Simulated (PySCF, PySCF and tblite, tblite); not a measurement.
# C11H9N: conformers and averaged spectra

Aim: find the conformers of C11H9N (`c1ccc(-c2cccnc2)cc1`), weigh them, and average their properties.

Programs: PySCF 2.14.0 with density-fitted response routines of our own, and tblite 0.8.0. All values are computed, except where a source is named. Atoms count from 0 throughout.

## (1) The molecule as given

21 atoms, charge 0, multiplicity 1; geometry from: MMFF94s geometry.

Bonds of the start (Å): C0–C1 1.40, C0–C11 1.40, C0–H12 1.07, C10–C11 1.40, C10–H19 1.08, C11–H20 1.08, C1–C2 1.38, C1–H13 1.09, C2–C3 1.42, C2–H14 1.10, C3–C10 1.40, C3–C4 1.47, C4–C5 1.40, C4–C9 1.40, C5–C6 1.39, C5–H15 1.10, C6–C7 1.38, C6–H16 1.09, C7–H17 1.09, C7–N8 1.35, C9–H18 1.09, N8–C9 1.35.

## (2) GFN2-xTB relaxation, conformer 1

The job: settings as JSON, then the geometry in Å.

```
{"job": {"xc": "GFN2-xTB", "basis": "xTB", "kind": "relax"}, "charge": 0, "multiplicity": 1}
C      3.396700     0.149600     0.140500
C      2.600500     0.635100     1.179100
C      1.220700     0.578600     1.103100
C      0.574100     0.064400    -0.046300
C     -0.892400     0.006400    -0.123400
C     -1.684000    -0.558500     0.877200
C     -3.066700    -0.586800     0.753400
C     -3.632400    -0.046000    -0.378000
N     -2.921800     0.503100    -1.381800
C     -1.583200     0.521600    -1.227100
C      1.381400    -0.422000    -1.084500
C      2.774700    -0.376600    -0.992700
H      4.467000     0.191100     0.220200
H      3.082200     1.044200     2.073000
H      0.617800     0.981900     1.928200
H     -1.216800    -0.988200     1.775500
H     -3.685100    -1.026000     1.534600
H     -4.716700    -0.058900    -0.524500
H     -1.045800     0.994900    -2.048900
H      0.937700    -0.846600    -1.969800
H      3.383200    -0.744400    -1.808300
```

On the command line:

```
$ OMP_NUM_THREADS=1 python ens_run.py task.json out
```

One launch serves the whole session.

What it wrote:

```text
step      E/eV     max force
  0    -844.46522    1.685
  1    -844.53003    0.625
  2    -844.54335    0.207
  3    -844.55264    0.174
  4    -844.55741    0.144
  5    -844.55975    0.116
  6    -844.56217    0.133
  7    -844.56538    0.151
  8    -844.56858    0.134
  9    -844.57059    0.108
 10    -844.57154    0.086
 11    -844.57212    0.063
 12    -844.57265    0.047
 13    -844.57306    0.041
 14    -844.57327    0.024
 15    -844.57327    0.024
 16    -844.57335    0.019
 17    -844.57349    0.017
 18    -844.57352    0.017
 19    -844.57365    0.022
 20    -844.57376    0.025
 21    -844.57390    0.041
 22    -844.57411    0.054
 23    -844.57445    0.056
 24    -844.57493    0.049
 25    -844.57553    0.054
 26    -844.57619    0.058
 27    -844.57692    0.062
 28    -844.57774    0.079
 29    -844.57859    0.078
 30    -844.57932    0.059
 31    -844.57984    0.044
 32    -844.58019    0.037
 33    -844.58047    0.034
 34    -844.58071    0.035
 35    -844.58095    0.036
 36    -844.58122    0.039
 37    -844.58155    0.046
 38    -844.58191    0.053
 39    -844.58222    0.042
 40    -844.58243    0.031
 41    -844.58255    0.024
 42    -844.58263    0.021
 43    -844.58268    0.020
 44    -844.58273    0.015
 45    -844.58276    0.013
 46    -844.58279    0.008
 47    -844.58280    0.007
 48    -844.58281    0.007
 49    -844.58282    0.007
 50    -844.58283    0.008
 51    -844.58284    0.007
 52    -844.58285    0.007
 53    -844.58286    0.007
 54    -844.58287    0.008
 55    -844.58288    0.006
 56    -844.58288    0.006
 57    -844.58289    0.006
 58    -844.58290    0.006
 59    -844.58290    0.006
 60    -844.58291    0.005
 61    -844.58292    0.005
 62    -844.58292    0.005
 63    -844.58293    0.005
 64    -844.58293    0.004
```

Gain 0.118 eV; displacement 0.13 Å root mean square.

## (3) Shieldings, conformer 1: mPW1PW91/pcSseg-1 in chloroform

The job: settings as JSON, then the geometry in Å.

```
{"job": {"xc": "mPW1PW91", "basis": "pcSseg-1", "solvent": "chloroform", "kind": "nmr", "pop": true}, "charge": 0, "multiplicity": 1}
C      3.357326     0.161935     0.135147
C      2.580439     0.546731     1.215088
C      1.201497     0.487154     1.135817
C      0.578554     0.046929    -0.029792
C     -0.885696    -0.007633    -0.120297
C     -1.670343    -0.462482     0.938225
C     -3.046172    -0.496970     0.795640
C     -3.596015    -0.076768    -0.406269
N     -2.866869     0.365433    -1.416709
C     -1.556419     0.400561    -1.275136
C      1.368756    -0.336494    -1.111213
C      2.747474    -0.281971    -1.026459
H      4.434442     0.208526     0.198235
H      3.051146     0.896820     2.122329
H      0.599949     0.804824     1.975442
H     -1.203431    -0.803467     1.851729
H     -3.678058    -0.848626     1.596754
H     -4.665062    -0.093613    -0.572554
H     -1.006939     0.790317    -2.122712
H      0.897083    -0.697121    -2.013739
H      3.349418    -0.587141    -1.869999
```

What it wrote:

```text
coarse grid: 18592 points
cycle   1  E = -479.0566441311  dE =  2.369e+00  |g| = 3.990e-01  |ddm| = 4.754e+00
cycle   2  E = -479.0617566722  dE = -5.113e-03  |g| = 4.086e-01  |ddm| = 1.117e+00
cycle   3  E = -479.1005050552  dE = -3.875e-02  |g| = 8.434e-02  |ddm| = 4.868e-01
cycle   4  E = -479.1017011083  dE = -1.196e-03  |g| = 4.235e-02  |ddm| = 1.185e-01
cycle   5  E = -479.1021373530  dE = -4.362e-04  |g| = 1.088e-02  |ddm| = 6.348e-02
cycle   6  E = -479.1021664788  dE = -2.913e-05  |g| = 3.394e-03  |ddm| = 1.326e-02
cycle   7  E = -479.1021691598  dE = -2.681e-06  |g| = 5.574e-04  |ddm| = 3.546e-03
final grid: 182632 points
cycle   8  E = -479.1739028029  dE = -5.047e-05  |g| = 5.765e-03  |ddm| = 5.836e-02
cycle   9  E = -479.1739036040  dE = -8.012e-07  |g| = 5.750e-03  |ddm| = 1.363e-02
cycle  10  E = -479.1739116599  dE = -8.056e-06  |g| = 9.516e-04  |ddm| = 6.509e-03
cycle  11  E = -479.1739118654  dE = -2.055e-07  |g| = 3.274e-04  |ddm| = 1.370e-03
cycle  12  E = -479.1739118916  dE = -2.621e-08  |g| = 8.047e-05  |ddm| = 4.415e-04
cycle  13  E = -479.1739118931  dE = -1.448e-09  |g| = 2.558e-05  |ddm| = 9.573e-05
cycle  14  E = -479.1739118932  dE = -1.612e-10  |g| = 5.469e-06  |ddm| = 2.805e-05
converged SCF energy = -479.1739118932

GIAO shielding tensors (ppm)
atom      isotropic    diamagn.    paramagn.     s11        s22        s33       span
  0 C       51.976     253.927    -201.951    -60.323     36.787    179.464    239.787
  1 C       50.946     253.536    -202.590    -60.593     35.419    178.011    238.604
  2 C       51.874     251.191    -199.317    -53.342     39.046    169.918    223.260
  3 C       41.249     258.790    -217.541    -53.545      7.335    169.958    223.504
  4 C       42.491     260.083    -217.592    -53.769     11.104    170.138    223.908
  5 C       43.562     250.378    -206.815    -64.688     22.440    172.935    237.622
  6 C       56.510     257.493    -200.983    -57.913     49.601    177.843    235.757
  7 C       31.474     251.516    -220.042    -78.710     25.347    147.785    226.495
  8 N      -82.573     333.391    -415.963   -379.912   -172.277    304.471    684.383
  9 C       31.320     249.990    -218.670    -67.709     23.413    138.256    205.965
 10 C       52.263     250.975    -198.712    -51.840     38.784    169.845    221.685
 11 C       51.125     253.552    -202.427    -60.021     35.297    178.100    238.121
 12 H       23.880      28.743      -4.863     20.589     24.504     26.547      5.958
 13 H       23.792      29.895      -6.103     20.257     24.254     26.866      6.609
 14 H       23.820      33.896     -10.075     19.240     22.987     29.234      9.995
 15 H       23.472      33.678     -10.206     19.014     22.150     29.252     10.238
 16 H       23.960      29.942      -5.982     21.001     23.374     27.504      6.504
 17 H       22.762      27.452      -4.691     18.756     23.126     26.403      7.646
 18 H       22.645      32.673     -10.029     17.370     21.655     28.910     11.540
 19 H       23.788      33.657      -9.868     19.296     23.160     28.909      9.613
 20 H       23.806      29.705      -5.899     20.288     24.300     26.829      6.542
```

Run time: 66 s. Hardware: 1 thread of Arm Neoverse V1, shared host; peak memory 1.3 GiB.

This run: HOMO -6.93 eV, LUMO -1.16 eV; dipole 2.92 D.

## (4) Single-point energy, conformer 1: B3LYP/def2-SVP in chloroform

The job, as its differences from that of step 3:

```diff
@@ -1,2 +1,2 @@
-{"job": {"xc": "mPW1PW91", "basis": "pcSseg-1", "solvent": "chloroform", "kind": "nmr", "pop": true}, "charge": 0, "multiplicity": 1}
+{"job": {"xc": "B3LYP", "basis": "def2-SVP", "solvent": "chloroform", "kind": "sp"}, "charge": 0, "multiplicity": 1}
 C      3.357326     0.161935     0.135147
```

What it wrote:

```text
coarse grid: 18592 points
cycle   1  E = -478.8541167244  dE =  2.141e+00  |g| = 4.272e-01  |ddm| = 6.120e+00
cycle   2  E = -478.8519014235  dE =  2.215e-03  |g| = 4.667e-01  |ddm| = 1.263e+00
cycle   3  E = -478.9054133359  dE = -5.351e-02  |g| = 9.623e-02  |ddm| = 5.879e-01
cycle   4  E = -478.9071591358  dE = -1.746e-03  |g| = 4.380e-02  |ddm| = 1.449e-01
cycle   5  E = -478.9076285718  dE = -4.694e-04  |g| = 1.293e-02  |ddm| = 6.819e-02
cycle   6  E = -478.9076719868  dE = -4.341e-05  |g| = 3.778e-03  |ddm| = 1.774e-02
cycle   7  E = -478.9076754294  dE = -3.443e-06  |g| = 6.914e-04  |ddm| = 4.677e-03
final grid: 182632 points
cycle   8  E = -479.0005267926  dE = -5.557e-05  |g| = 5.618e-03  |ddm| = 5.927e-02
cycle   9  E = -479.0005266418  dE =  1.508e-07  |g| = 5.842e-03  |ddm| = 1.469e-02
cycle  10  E = -479.0005356396  dE = -8.998e-06  |g| = 9.777e-04  |ddm| = 7.409e-03
cycle  11  E = -479.0005358890  dE = -2.493e-07  |g| = 2.741e-04  |ddm| = 1.491e-03
cycle  12  E = -479.0005359083  dE = -1.927e-08  |g| = 8.500e-05  |ddm| = 4.262e-04
cycle  13  E = -479.0005359101  dE = -1.813e-09  |g| = 2.403e-05  |ddm| = 1.161e-04
cycle  14  E = -479.0005359102  dE = -1.455e-10  |g| = 7.552e-06  |ddm| = 3.337e-05
converged SCF energy = -479.0005359102
```

It took 24 s on 1 thread of Arm Neoverse V1, shared host; peak memory 0.91 GiB.

In short: HOMO -6.55 eV, LUMO -1.12 eV; dipole 2.73 D.

## (5) Boltzmann average: properties at mPW1PW91/pcSseg-1 in chloroform

The job: settings as JSON, then the geometry in Å.

```
{"job": {"study": "conf", "smiles": "c1ccc(-c2cccnc2)cc1", "search": {"seed": 6290, "n_embed": 60, "ff_keep": 14, "window": 3.0, "nmax": 7, "temps": [220, 260, 298.15, 340, 380], "t_ref": 298.15, "order": 0.001}, "level": {"nmr": {"xc": "mPW1PW91", "basis": "pcSseg-1", "solvent": "chloroform"}, "sp": {"xc": "B3LYP", "basis": "def2-SVP", "solvent": "chloroform"}}, "kind": "conf"}, "charge": 0, "multiplicity": 1}
C      3.357326     0.161935     0.135147
C      2.580439     0.546731     1.215088
C      1.201497     0.487154     1.135817
C      0.578554     0.046929    -0.029792
C     -0.885696    -0.007633    -0.120297
C     -1.670343    -0.462482     0.938225
C     -3.046172    -0.496970     0.795640
C     -3.596015    -0.076768    -0.406269
N     -2.866869     0.365433    -1.416709
C     -1.556419     0.400561    -1.275136
C      1.368756    -0.336494    -1.111213
C      2.747474    -0.281971    -1.026459
H      4.434442     0.208526     0.198235
H      3.051146     0.896820     2.122329
H      0.599949     0.804824     1.975442
H     -1.203431    -0.803467     1.851729
H     -3.678058    -0.848626     1.596754
H     -4.665062    -0.093613    -0.572554
H     -1.006939     0.790317    -2.122712
H      0.897083    -0.697121    -2.013739
H      3.349418    -0.587141    -1.869999
```

What it wrote:

```text
conformer  sym    E(xTB)   E(DFT)   G(298.15 K)  weight  dipole/D
    1     C1      0.000    0.000    0.000   1.0000    2.733

mean shielding (ppm) by class
class atoms           220 K      260 K   298.15 K      340 K      380 K
  0 C  0             51.976     51.976     51.976     51.976     51.976
  1 C  1,11          51.035     51.035     51.035     51.035     51.035
  2 C  2,10          52.068     52.068     52.068     52.068     52.068
  3 C  3             41.249     41.249     41.249     41.249     41.249
  4 C  4             42.491     42.491     42.491     42.491     42.491
  5 C  5             43.562     43.562     43.562     43.562     43.562
  6 C  6              56.51      56.51      56.51      56.51      56.51
  7 C  7             31.474     31.474     31.474     31.474     31.474
  8 N  8            -82.573    -82.573    -82.573    -82.573    -82.573
  9 C  9              31.32      31.32      31.32      31.32      31.32
 10 H  12             23.88      23.88      23.88      23.88      23.88
 11 H  13,20         23.799     23.799     23.799     23.799     23.799
 12 H  14,19         23.804     23.804     23.804     23.804     23.804
 13 H  15            23.472     23.472     23.472     23.472     23.472
 14 H  16             23.96      23.96      23.96      23.96      23.96
 15 H  17            22.762     22.762     22.762     22.762     22.762
 16 H  18            22.645     22.645     22.645     22.645     22.645
```

The search (ETKDG and KDG, MMFF94s, GFN2-xTB) embedded 60 structures, kept 1 distinct ones after the force field and 1 after xTB; 1 was carried on (window 3.0 kcal/mol at the search's own energies). Energies: B3LYP/def2-SVP in chloroform with D3(BJ).

Conformer by conformer (298 K):

```
no.  group  mirror pair  ΔE xTB  ΔE DFT    ΔG  weight (%)  μ (D)  C2–C3–C4–C5 (°)     A, B, C (GHz)
  1     C1          yes    0.00    0.00  0.00       100.0   2.73              -41  2.94, 0.56, 0.49
```

Energies in kcal/mol. ΔG holds xTB vibrations and rotation, symmetry numbers and mirror pairs.

Shifts against references run at the same level ($^{13}$C TMS 186.7, $^{1}$H TMS 31.75 ppm of shielding), by class of atoms, at 298 K:

```
   atoms                                         environment    average
      C9                 aromatic CH next to a ring nitrogen      155.4
      C7                 aromatic CH next to a ring nitrogen      155.2
      C3                         substituted aromatic carbon      145.5
      C4                         substituted aromatic carbon      144.2
      C5                                         aromatic CH      143.2
 C1, C11                                         aromatic CH      135.7
      C0                                         aromatic CH      134.7
 C2, C10                                         aromatic CH      134.7
      C6                                         aromatic CH      130.2
     H18  hydrogen on an aromatic CH next to a ring nitrogen       9.10
     H17  hydrogen on an aromatic CH next to a ring nitrogen       8.98
     H15                          hydrogen on an aromatic CH       8.27
H13, H20                          hydrogen on an aromatic CH       7.95
H14, H19                          hydrogen on an aromatic CH       7.94
     H12                          hydrogen on an aromatic CH       7.87
     H16                          hydrogen on an aromatic CH       7.79
      N8                         pyridine-type ring nitrogen  -82.6 (σ)
```

Effective distances for nuclear Overhauser effects, ⟨r⁻⁶⟩^(−1/6) over all pairs of two classes (Å): H12···H13 2.47; H15···H16 2.49; H16···H17 2.50; H14···H15 2.70; H14···H18 2.70; H13···H14 2.75.

## (6) What came out

| quantity | value |
| --- | --- |
| conformers | 1; the first in weight is no. 1 (C1), 100 % at 298 K |
| root-mean-square dipole | 2.73 D |
| averaged $^{13}$C shifts (mPW1PW91/pcSseg-1 in chloroform) | 155.4, 155.2, 145.5, 144.2, 143.2, 135.7, 134.7, 134.7, 130.2 ppm |
| averaged $^{1}$H shifts (mPW1PW91/pcSseg-1 in chloroform) | 9.10, 8.98, 8.27, 7.95, 7.94, 7.87, 7.79 ppm |

In words: The search found one conformer in the window, so the averages are its own values.
